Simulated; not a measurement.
# Tb3InOs: from a guess to a relaxed structure, part 4 of 4

Where does this trial cell of Tb3InOs go when cell and atoms are let free?

DFT PBE, scalar-relativistic, plane waves, PAW; 4f electrons in the core of a trivalent norm-conserving potential.

**6. Changing settings: hubbard.sites [{species: Os, l: d, u_eff: 5.0}], hubbard.double_counting amf, chi_scale 0.3, ecutwfc left out**

Contents of input.yaml:

```yaml
crystal:
  lattice:
    - [5.517633445, 0.0, 0.0]
    - [0.0, 5.517633445, 0.0]
    - [0.0, 0.0, 5.517633445]
  atoms:
    - { symbol: Tb, position: [0.5, 0.0, 0.0] }
    - { symbol: Tb, position: [0.0, 0.5, 0.0] }
    - { symbol: Tb, position: [0.0, 0.0, 0.5] }
    - { symbol: In, position: [0.0, 0.0, 0.0] }
    - { symbol: Os, position: [0.5, 0.5, 0.5], spin: 1.51 }
kpoints:
  mp_grid: { grid: [8, 8, 8] }
hamiltonian:
  xc: pbe
  pseudopotentials:
    kind: paw
    paw: { Tb: "pseudopotentials/pbe/nc/lanthanide_3plus/Tb.nc.paw" }
  hubbard: { sites: [{ species: Os, l: d, u_eff: 5.0 }], double_counting: amf }
scf:
  occupations: { method: gaussian, width: 0.1 }
  initial_density: { chi_scale: 0.3 }
output:
  forces: true
  eigenvalues: true
  stress: true
magnetization:
  spin_polarized: true
```

The run is started by

```console
> dft run input.yaml --threads 1 --pin off --max-ram 2560MiB --backend cpu --events-out ev --progress --plain --runs-dir out
```

The log of the run:

```text
Warning: RAYON_NUM_THREADS=1 ignored (pool sized by the plan → 1); use --threads N
Tb: read from a norm-conserving record beside PAW files; such a site has no one-centre terms, and under a hybrid no exact exchange with its core (scaled_semilocal), whatever hamiltonian.pseudopotentials.frozen_core_exchange says
In: projections on atomic orbitals take those of the free atom [Kr] 4d10 5s2 5p1, of charge +0.00 (hamiltonian.pseudopotentials.projection_atoms); the dataset's partial waves leave at most 3.8e-6 of an orbital's norm unspanned inside its sphere
Os: projections on atomic orbitals take those of the free atom [Kr 4d10 4f14] 5s2 5p6 5d6 6s2, of charge +0.00 (hamiltonian.pseudopotentials.projection_atoms); the dataset's partial waves leave at most 7.8e-5 of an orbital's norm unspanned inside its sphere
Engine: dft, x86_64-unknown-linux-gnu
Pseudopotentials: kind: paw
Pseudopotential: Tb, nc, valence charge 11, recommended cutoff 680.284656 eV (normal), <dir>
Pseudopotential: In, paw, valence charge 13, recommended cutoff 420 eV (normal), In.paw
Pseudopotential: Os, paw, valence charge 16, recommended cutoff 420 eV (normal), Os.paw
Functional definition: PBE
  parameter kappa = 0.804
  parameter beta = 0.06672455060314922
  exchange = pbe_x(kappa = kappa, mu = beta*pi^2/3)
  correlation = pbe_c(beta = beta)
Crystal: 5 atoms, lattice volume = 167.980 Å³
Basis set: ecut = 680.284656 eV, 6763 PW (Γ), exchange–correlation on 96×96×96 points (8 copies of the dense FFT grid, shifted against one another)
Bands: 39, of which v1, the nominal top of the filled ones, is band 31 counted from 1 (30 counted from 0)
Symmetry: 48 space group operations
Space group: Pm-3m (ITA 221), of the structure as read, at distance tolerance 5.5e-5 Å
Magnetic group: BNS 221.92 (UNI 1594), of the structure as read, at distance tolerance 5.5e-5 Å
k-points: 35 of 512
Non-local potential: Tb, projectors of the file, l = 0: 2, l = 1: 2, l = 2: 2, l = 3: 1
Non-local potential: In, projectors of the file, l = 0: 2, l = 1: 2, l = 2: 2, l = 3: 2
Non-local potential: Os, projectors of the file, l = 0: 3, l = 1: 2, l = 2: 2, l = 3: 1
PAW form: soft (Blöchl's): semilocal exchange-correlation on the pseudo side does not see the compensation charge
PAW one-centre angular grid: In, 590 points (default); XC on 64 Gauss nodes
PAW one-centre angular grid: Os, 590 points (default); XC on 64 Gauss nodes
Initial density: superposition of atomic densities (chi_scale 0.3, normalization cell)
Starting moments: Σ|m| = 1.51 μB on 1 of 5 sites
Initial wavefunctions: pseudopotential atomic-orbital guess
Functional: x = pbe(κ = 0.804, μ = 0.2195149727645171), c = pbe(β = 0.06672455060314922)
SCF iter   1: F=—  HF=-20458.444050 eV  |F-HF|=—  |Δ(HF+E_count)|=         —  Δρ=3.87e-2 (↑1.97e-2 ↓3.87e-2)  dr2=1.09e1  dr2_m=4.98e-1  M=0.472 μB ∫|m|=0.831 μB  β_m=0.30  ethr=3.10e-3  ⟨swp⟩=7.0  Hψ=10873  notcnv=0
preconditioner: auto → Kerker (q_TF=auto, 2.311 Å⁻¹)  [metal: Δε(μ)=0.021 eV  Ē_g=7.691 eV  σ=0.100 eV  W_gap=0.12  n_scr=32 (ndim 8)  ℏωp=15.7 eV  f_vac=0.000  D(μ)=4.04/eV (n_scr^D=26)]
spin=Collinear: Kerker preconditioning applied to the charge; magnetization (m = ρ↑ − ρ↓) channel mixes plain (no charge-response kernel on spin).
SCF iter   2: F=—  HF=-20457.859753 eV  |F-HF|=—  |Δ(HF+E_count)|=   5.84e-1  Δρ=2.11e-2 (↑2.11e-2 ↓1.98e-2)  dr2=7.02e0  dr2_m=1.00e-1  M=1.390 μB ∫|m|=1.757 μB  β_m=1.00  ethr=3.10e-3  ⟨swp⟩=2.8  Hψ=4331  notcnv=0  defer=122
SCF iter   3: F=—  HF=-20457.593903 eV  |F-HF|=—  |Δ(HF+E_count)|=   2.66e-1  Δρ=9.69e-3 (↑9.69e-3 ↓9.23e-3)  dr2=1.37e0  dr2_m=2.80e-3  M=1.148 μB ∫|m|=1.779 μB  β_m=0.30  ethr=3.10e-3  ⟨swp⟩=1.9  Hψ=3475  notcnv=0  defer=121
SCF iter   4: F=—  HF=-20457.250043 eV  |F-HF|=—  |Δ(HF+E_count)|=   3.44e-1  Δρ=4.55e-3 (↑3.06e-3 ↓4.55e-3)  dr2=1.13e-1  dr2_m=5.48e-3  M=1.009 μB ∫|m|=1.720 μB  β_m=0.30  ethr=2.21e-3  ⟨swp⟩=3.4  Hψ=5788  notcnv=0  defer=122
SCF iter   5: F=—  HF=-20457.250394 eV  |F-HF|=—  |Δ(HF+E_count)|=   3.51e-4  Δρ=2.68e-3 (↑1.95e-3 ↓2.68e-3)  dr2=3.57e-2  dr2_m=2.36e-3  M=1.038 μB ∫|m|=1.833 μB  β_m=1.00  ethr=1.83e-4  ⟨swp⟩=2.2  Hψ=3558  notcnv=0  defer=121
SCF iter   6: F=—  HF=-20457.274425 eV  |F-HF|=—  |Δ(HF+E_count)|=   2.40e-2  Δρ=3.31e-3 (↑8.45e-4 ↓3.31e-3)  dr2=6.70e-3  dr2_m=4.11e-3  M=0.896 μB ∫|m|=1.925 μB  β_m=0.30  ethr=5.76e-5  ⟨swp⟩=2.0  Hψ=3509  notcnv=0  defer=121
SCF iter   7: F=—  HF=-20457.328675 eV  |F-HF|=—  |Δ(HF+E_count)|=   5.42e-2  Δρ=6.52e-3 (↑6.65e-4 ↓6.52e-3)  dr2=2.41e-2  dr2_m=1.65e-2  M=0.909 μB ∫|m|=1.984 μB  β_m=1.00  ethr=1.08e-5  ⟨swp⟩=1.9  Hψ=3127  notcnv=0  defer=121
SCF iter   8: F=—  HF=-20457.509764 eV  |F-HF|=—  |Δ(HF+E_count)|=   1.81e-1  Δρ=9.34e-3 (↑2.11e-3 ↓9.34e-3)  dr2=9.02e-2  dr2_m=2.09e-2  M=0.915 μB ∫|m|=2.115 μB  β_m=1.00  ethr=1.08e-5  ⟨swp⟩=2.7  Hψ=5325  notcnv=0  defer=116
SCF iter   9: F=—  HF=-20457.836317 eV  |F-HF|=—  |Δ(HF+E_count)|=   3.27e-1  Δρ=1.15e-2 (↑6.13e-3 ↓1.15e-2)  dr2=1.72e-1  dr2_m=1.11e-2  M=0.909 μB ∫|m|=2.138 μB  β_m=1.00  ethr=1.08e-5  ⟨swp⟩=2.6  Hψ=5434  notcnv=0  defer=105
SCF iter  10: F=—  HF=-20458.166645 eV  |F-HF|=—  |Δ(HF+E_count)|=   3.30e-1  Δρ=8.78e-3 (↑4.82e-3 ↓8.78e-3)  dr2=1.09e-1  dr2_m=6.14e-3  M=0.957 μB ∫|m|=2.088 μB  β_m=0.30  ethr=1.08e-5  ⟨swp⟩=2.7  Hψ=5609  notcnv=0  defer=98
Mixer restart at iter 10: flushing history
spin-set hold released at iteration 10 (site moments contracting): the magnetisation degrees of freedom join the quasi-Newton model from the next iteration; the mixer history was flushed
SCF iter  11: F=—  HF=-20458.416295 eV  |F-HF|=—  |Δ(HF+E_count)|=   2.50e-1  Δρ=7.78e-3 (↑3.15e-3 ↓7.78e-3)  dr2=7.45e-2  dr2_m=9.50e-3  M=1.016 μB ∫|m|=1.999 μB  β_m=0.51  ethr=1.08e-5  ⟨swp⟩=2.3  Hψ=4783  notcnv=0  defer=87
SCF iter  12: F=—  HF=-20458.856346 eV  |F-HF|=—  |Δ(HF+E_count)|=   4.40e-1  Δρ=2.99e-3 (↑1.57e-3 ↓2.99e-3)  dr2=1.36e-2  dr2_m=7.15e-3  M=1.266 μB ∫|m|=1.815 μB  β_m=0.66  ethr=1.08e-5  ⟨swp⟩=3.8  Hψ=7496  notcnv=0  defer=92
SCF iter  13: F=—  HF=-20458.877007 eV  |F-HF|=—  |Δ(HF+E_count)|=   2.07e-2  Δρ=3.79e-3 (↑3.79e-3 ↓1.08e-3)  dr2=3.68e-2  dr2_m=8.32e-3  M=1.329 μB ∫|m|=1.792 μB  β_m=0.83  ethr=1.08e-5  ⟨swp⟩=2.4  Hψ=5135  notcnv=0  defer=89
SCF iter  14: F=—  HF=-20458.867838 eV  |F-HF|=—  |Δ(HF+E_count)|=   9.17e-3  Δρ=1.98e-3 (↑6.67e-4 ↓1.98e-3)  dr2=5.51e-3  dr2_m=2.11e-3  M=1.462 μB ∫|m|=1.834 μB  β_m=0.85  ethr=1.08e-5  ⟨swp⟩=2.4  Hψ=4621  notcnv=0  defer=89
SCF iter  15: F=—  HF=-20458.901504 eV  |F-HF|=—  |Δ(HF+E_count)|=   3.37e-2  Δρ=9.83e-4 (↑9.83e-4 ↓6.03e-4)  dr2=6.56e-3  dr2_m=4.85e-4  M=1.701 μB ∫|m|=1.991 μB  β_m=0.92  ethr=8.89e-6  ⟨swp⟩=2.7  Hψ=5294  notcnv=0  defer=89
SCF iter  16: F=—  HF=-20458.906398 eV  |F-HF|=—  |Δ(HF+E_count)|=   4.89e-3  Δρ=5.54e-4 (↑5.54e-4 ↓4.84e-4)  dr2=1.78e-3  dr2_m=2.02e-4  M=1.975 μB ∫|m|=2.218 μB  β_m=0.96  ethr=8.89e-6  ⟨swp⟩=2.1  Hψ=3811  notcnv=0  defer=87
SCF iter  17: F=—  HF=-20458.907927 eV  |F-HF|=—  |Δ(HF+E_count)|=   1.53e-3  Δρ=3.81e-4 (↑3.64e-4 ↓3.81e-4)  dr2=5.93e-4  dr2_m=1.44e-4  M=2.060 μB ∫|m|=2.297 μB  β_m=0.98  ethr=2.87e-6  ⟨swp⟩=2.0  Hψ=3242  notcnv=0  defer=87
SCF iter  18: F=—  HF=-20458.911547 eV  |F-HF|=—  |Δ(HF+E_count)|=   3.62e-3  Δρ=2.31e-4 (↑2.31e-4 ↓1.12e-4)  dr2=1.70e-4  dr2_m=2.00e-5  M=2.401 μB ∫|m|=2.645 μB  β_m=0.97  ethr=9.56e-7  ⟨swp⟩=3.4  Hψ=5667  notcnv=0  defer=87
SCF iter  19: F=—  HF=-20458.911699 eV  |F-HF|=—  |Δ(HF+E_count)|=   1.52e-4  Δρ=1.39e-4 (↑1.39e-4 ↓6.51e-5)  dr2=3.73e-5  dr2_m=1.22e-5  M=2.509 μB ∫|m|=2.760 μB  β_m=0.99  ethr=2.75e-7  ⟨swp⟩=3.2  Hψ=5542  notcnv=0  defer=87
SCF iter  20: F=—  HF=-20458.911984 eV  |F-HF|=—  |Δ(HF+E_count)|=   2.85e-4  Δρ=2.23e-5 (↑2.23e-5 ↓2.00e-5)  dr2=3.78e-6  dr2_m=2.25e-7  M=2.472 μB ∫|m|=2.724 μB  β_m=0.99  ethr=6.02e-8  ⟨swp⟩=3.0  Hψ=4959  notcnv=0  defer=90
SCF iter  21: F=—  HF=-20458.911984 eV  |F-HF|=—  |Δ(HF+E_count)|=   2.67e-7  Δρ=9.62e-6 (↑9.62e-6 ↓9.22e-6)  dr2=9.77e-8  dr2_m=1.19e-7  M=2.486 μB ∫|m|=2.738 μB  β_m=1.00  ethr=1.61e-10  ⟨swp⟩=13.0  Hψ=16884  notcnv=0
iter 22 did not close the SCF: its close was put off for a magnetic moment that had not settled (scf_convergence_deferred on its scf_iter line)
SCF iter  22: F=-20458.911986 eV  HF=-20458.911986 eV  |F-HF|=6.34e-8  |Δ(HF+E_count)|=   1.81e-6  Δρ=4.47e-6 (↑3.93e-6 ↓4.47e-6)  dr2=4.59e-8  dr2_m=2.14e-8  M=2.476 μB ∫|m|=2.728 μB  β_m=1.00  ethr=1.58e-10  ⟨swp⟩=9.3  Hψ=13579  notcnv=0
SCF iter  23: F=-20458.911986 eV  HF=-20458.911986 eV  |F-HF|=2.80e-10  |Δ(HF+E_count)|=   2.30e-7  Δρ=1.33e-6 (↑1.33e-6 ↓6.71e-7)  dr2=4.20e-9  dr2_m=1.21e-9  M=2.479 μB ∫|m|=2.731 μB  ethr=7.41e-11  ⟨swp⟩=3.5  Hψ=10833  notcnv=0
SCF 1 converged in 23 iterations: F = -20458.911986 eV  dr2 = 4.20e-9
Symmetry: 16 space group operations
k-points: 75 of 512
Initial density: read from a saved state, or passed on in memory by an earlier SCF of this step, an earlier step, the calling program or the single point that the run made first
Starting moments: Σ|m| = 1.51 μB on 1 of 5 sites; this step starts from the density that it was given
Initial wavefunctions: those read from a saved state, or passed on in memory by an earlier step or the calling program
iter 1 solved again at ethr=6.78e-12 eV; its pass at ethr=1.61e-6 eV (dr2=4.20e-9 eV) is discarded
SCF iter   1: F=—  HF=-20458.911986 eV  |F-HF|=—  |Δ(HF+E_count)|=         —  Δρ=1.33e-6 (↑1.33e-6 ↓6.70e-7)  dr2=4.20e-9  dr2_m=1.21e-9  M=2.479 μB ∫|m|=2.731 μB  ethr=6.78e-12  ⟨swp⟩=1.5  Hψ=32034  notcnv=0
preconditioner: auto → Kerker (q_TF=auto, 2.311 Å⁻¹)  [metal: Δε(μ)=0.010 eV  Ē_g=7.650 eV  σ=0.100 eV  W_gap=0.05  n_scr=32 (ndim 8)  ℏωp=15.7 eV  f_vac=0.000  D(μ)=8.15/eV (n_scr^D=80)]
spin=Collinear: Kerker preconditioning applied to the charge; magnetization (m = ρ↑ − ρ↓) channel mixes plain (no charge-response kernel on spin).
SCF iter   2: F=—  HF=-20458.911986 eV  |F-HF|=—  |Δ(HF+E_count)|=   1.54e-8  Δρ=3.74e-6 (↑3.74e-6 ↓1.44e-6)  dr2=1.19e-7  dr2_m=2.51e-9  M=2.479 μB ∫|m|=2.731 μB  β_m=0.30  ethr=6.78e-12  ⟨swp⟩=10.6  Hψ=21524  notcnv=0
SCF iter   3: F=-20458.911986 eV  HF=-20458.911986 eV  |F-HF|=2.30e-9  |Δ(HF+E_count)|=   1.15e-8  Δρ=6.42e-7 (↑3.37e-7 ↓6.42e-7)  dr2=3.42e-9  dr2_m=2.01e-10  M=2.479 μB ∫|m|=2.731 μB  ethr=6.78e-12  ⟨swp⟩=1.3  Hψ=18382  notcnv=0
SCF 2 converged in 3 iterations: F = -20458.911986 eV  dr2 = 3.42e-9
Symmetry: 12 space group operations
k-points: 65 of 512
iter 1 solved again at ethr=6.78e-12 eV; its pass at ethr=1.61e-6 eV (dr2=4.20e-9 eV) is discarded
SCF iter   1: F=—  HF=-20458.911986 eV  |F-HF|=—  |Δ(HF+E_count)|=         —  Δρ=1.33e-6 (↑1.33e-6 ↓6.70e-7)  dr2=4.20e-9  dr2_m=1.21e-9  M=2.479 μB ∫|m|=2.731 μB  ethr=6.78e-12  ⟨swp⟩=1.5  Hψ=27848  notcnv=0
spin=Collinear: Kerker preconditioning applied to the charge; magnetization (m = ρ↑ − ρ↓) channel mixes plain (no charge-response kernel on spin).
SCF iter   2: F=—  HF=-20458.911986 eV  |F-HF|=—  |Δ(HF+E_count)|=   1.54e-8  Δρ=3.74e-6 (↑3.74e-6 ↓1.44e-6)  dr2=1.19e-7  dr2_m=2.51e-9  M=2.479 μB ∫|m|=2.731 μB  β_m=0.30  ethr=6.78e-12  ⟨swp⟩=10.6  Hψ=18709  notcnv=0
SCF iter   3: F=-20458.911986 eV  HF=-20458.911986 eV  |F-HF|=2.31e-9  |Δ(HF+E_count)|=   1.15e-8  Δρ=6.42e-7 (↑3.37e-7 ↓6.42e-7)  dr2=3.42e-9  dr2_m=2.01e-10  M=2.479 μB ∫|m|=2.731 μB  ethr=6.78e-12  ⟨swp⟩=1.3  Hψ=15955  notcnv=0
SCF 3 converged in 3 iterations: F = -20458.911986 eV  dr2 = 3.42e-9
SCF converged after 23 iterations
Magnetization: 2.4788 μB (32.2394 up, 29.7606 down)
Absolute magnetization: 2.7614 μB (∫|ρ↑−ρ↓|, with the PAW one-centre terms)
Spin contamination: 0.5155 ħ² per cell (⟨S²⟩ above its minimum at these occupations)
Per-site moments (μB) at R_I (Å): [(0.08519237279573275, 1.1380118980312501), (0.08519237279573275, 1.1380118980312501), (0.0851923727957329, 1.1380118980312501), (0.016687281678047314, 1.1380118980312501), (1.2160496320112462, 1.6093918603377415)]
Free energy (F): -20458.911986 eV
Harris-Foulkes:  -20458.911986 eV  (|F-HF|=2.80e-10)
Internal energy: -20458.871251 eV  (E = F + TS)
E sigma→0 (E₀):  -20458.891618 eV
Entropy (-TS):   -0.040735 eV (-8.147 meV/atom)
Fermi energy:    9.003602 eV
--- Per-component energies (eV) ---
  E_band       = -762.874197
  E_kinetic    = 1646.068209
  E_local      = -5063.071510  (includes V_loc(G=0)·N_el)
  E_nonlocal   = 456.930429
  E_hartree    = 1839.736326
  E_xc         = -1358.573683
  E_vxc        = -970.023407  (∫ρ·V_xc dr)
  E_hubbard    = -2.705974  (on-site DFT+U / exact-exchange correction)
  E_vhub       = -5.411962  (the Hubbard potential's part of the band-sum identity)
  E_paw        = -13162.580089  (= ΣΔE_a)
  E_vpaw       = -506.835427  (= ΣTr[D̂ρ^β])
  E_aug_tail   = -0.000067  (compensation charges beyond the density's cutoff)
  E_ewald      = -4814.674892
  E_smearing   = -0.040735  (= −TS)
  E_closure    = -0.000000  (closes the sum)
  Σ components = -20458.911986   (vs F -20458.911986, Δ=0.00e0)
DFT+U double counting: amf (around mean field; hamiltonian.hubbard.double_counting)
--- Forces (eV/Å), atoms counted from 1 ---
  atom   1  Tb    -0.00000000    -0.00000000    -0.00000000
  atom   2  Tb     0.00000000    -0.00000000    -0.00000000
  atom   3  Tb     0.00000000    -0.00000000    -0.00000000
  atom   4  In    -0.00000000     0.00000000     0.00000000
  atom   5  Os     0.00000000    -0.00000000     0.00000000
  max |Σ_I F_I| component: 1.49e-28 eV/Å
--- Stress (GPa, compression-positive) ---
        2.161278       0.000000       0.000000
       -0.000000       2.161278       0.000000
        0.000000       0.000000       2.161278
  P = ⅓ Tr σ = 2.1613 GPa (21.613 kbar)
--- Band table (eV; the first three rows and the last of 70) ---
  k-point 0 ↑: bands = ["-76.3483", "-37.5060", "-37.4873", "-37.4873", "-35.8278", "-35.8278", "-35.8278", "-14.3406", "-14.3406", "-14.3406", "-14.1911", "-14.1911", "-14.1911", "-14.1277", "-14.1277", "-14.1277", "-5.6978", "-5.6978", "-5.5061", "-5.5061", "-5.5061", "1.6909", "5.1165", "6.4543", "6.4543", "7.9250", "7.9250", "7.9250", "9.1919", "9.1919", "9.1919", "9.5134", "9.5134", "9.5134", "9.5616", "9.5616", "12.0503", "12.0503", "12.0503"]
  k-point 1 ↑: bands = ["-76.3483", "-37.5053", "-37.4879", "-37.4873", "-35.8278", "-35.8278", "-35.8278", "-14.3388", "-14.3363", "-14.3363", "-14.1926", "-14.1926", "-14.1914", "-14.1408", "-14.1311", "-14.1311", "-5.6977", "-5.6712", "-5.5061", "-5.5027", "-5.5027", "1.7853", "5.1746", "6.4815", "6.4887", "7.9331", "7.9331", "7.9624", "8.6532", "9.1299", "9.1299", "9.4619", "9.5046", "9.5046", "9.6200", "9.7161", "11.3021", "11.8331", "11.8331"]
  k-point 2 ↑: bands = ["-76.3483", "-37.5035", "-37.4893", "-37.4873", "-35.8278", "-35.8278", "-35.8278", "-14.3331", "-14.3247", "-14.3247", "-14.1976", "-14.1976", "-14.1924", "-14.1737", "-14.1390", "-14.1390", "-5.6976", "-5.6073", "-5.5060", "-5.4943", "-5.4943", "2.0458", "5.2904", "6.5706", "6.5733", "7.9047", "7.9502", "7.9502", "8.0656", "9.0256", "9.0256", "9.3105", "9.3226", "9.4375", "9.4375", "9.8031", "10.5794", "11.5585", "11.5585"]
  k-point 34 ↓: bands = ["-75.9112", "-37.4367", "-37.4367", "-37.4367", "-35.2460", "-35.2460", "-35.2460", "-14.4246", "-14.2139", "-14.2139", "-14.2139", "-14.1571", "-14.1571", "-14.0429", "-14.0429", "-14.0429", "-5.4516", "-5.4516", "-5.4516", "-5.4016", "-5.4016", "4.5919", "5.6624", "5.6624", "5.6624", "6.6885", "6.9943", "6.9943", "6.9943", "9.6190", "9.6190", "9.6190", "10.3458", "10.3458", "10.3458", "10.9562", "10.9562", "10.9562", "11.4225"]
Occupation matrices written to <dir>
```

Run time: 5.7 min. Hardware: 1 thread of Intel Xeon at 2.70GHz, shared host; peak memory 2.2 GiB.

```csv
run,ending,energy change,pressure (GPa),gap (eV),abs. moment (μB),force (eV/Å),cycles,time
step 5,converged,0,0.0,0.00,2.28,0.00,-,4.5 min
variant,converged,-331.3 meV/atom (Hubbard term changed: no physical gain or loss),2.2,0.00,2.76,0.00,23,5.7 min
```

Changing the Hubbard U, double counting of the Hubbard term, start and cutoff moves the energy by -331.3 meV/atom, and the pressure goes from 0.0 to 2.2 GPa and the absolute moment goes from 2.28 to 2.76 μB. The U term adds an energy of its own, so the shift says nothing about which run is better.

**7. What came out**

What follows sums up all 4 parts. Changes of volume or cell count from the first structure of part 1.

```
                              quantity                                                                      value
symmetry at the end (tolerance 0.05 Å)                                                space group Pm-3m (No. 221)
                     conventional cell  a = 5.518 Å, b = 5.518 Å, c = 5.518 Å, α = 90.00°, β = 90.00°, γ = 90.00°
                                volume                                                              33.60 Å³/atom
              energy over the elements                                                              +1.30 eV/atom
                       gap on the mesh                                                               none (metal)
                          total moment                                                               0.56 μB/cell
```

The space group Pm-3m (No. 221) is kept, and the volume per atom grows by 128.2 % from the first guess. The formation energy is positive, so the separate elements lie lower. No finished test with a distortion of lower symmetry is shown, so the end may be a saddle point. The runs treat Os, Tb without spin-orbit coupling. The lanthanide's 4f electrons sit in the core of its potential, so it is trivalent by construction and shows no f bands or moments. Other magnetic orders were not searched.
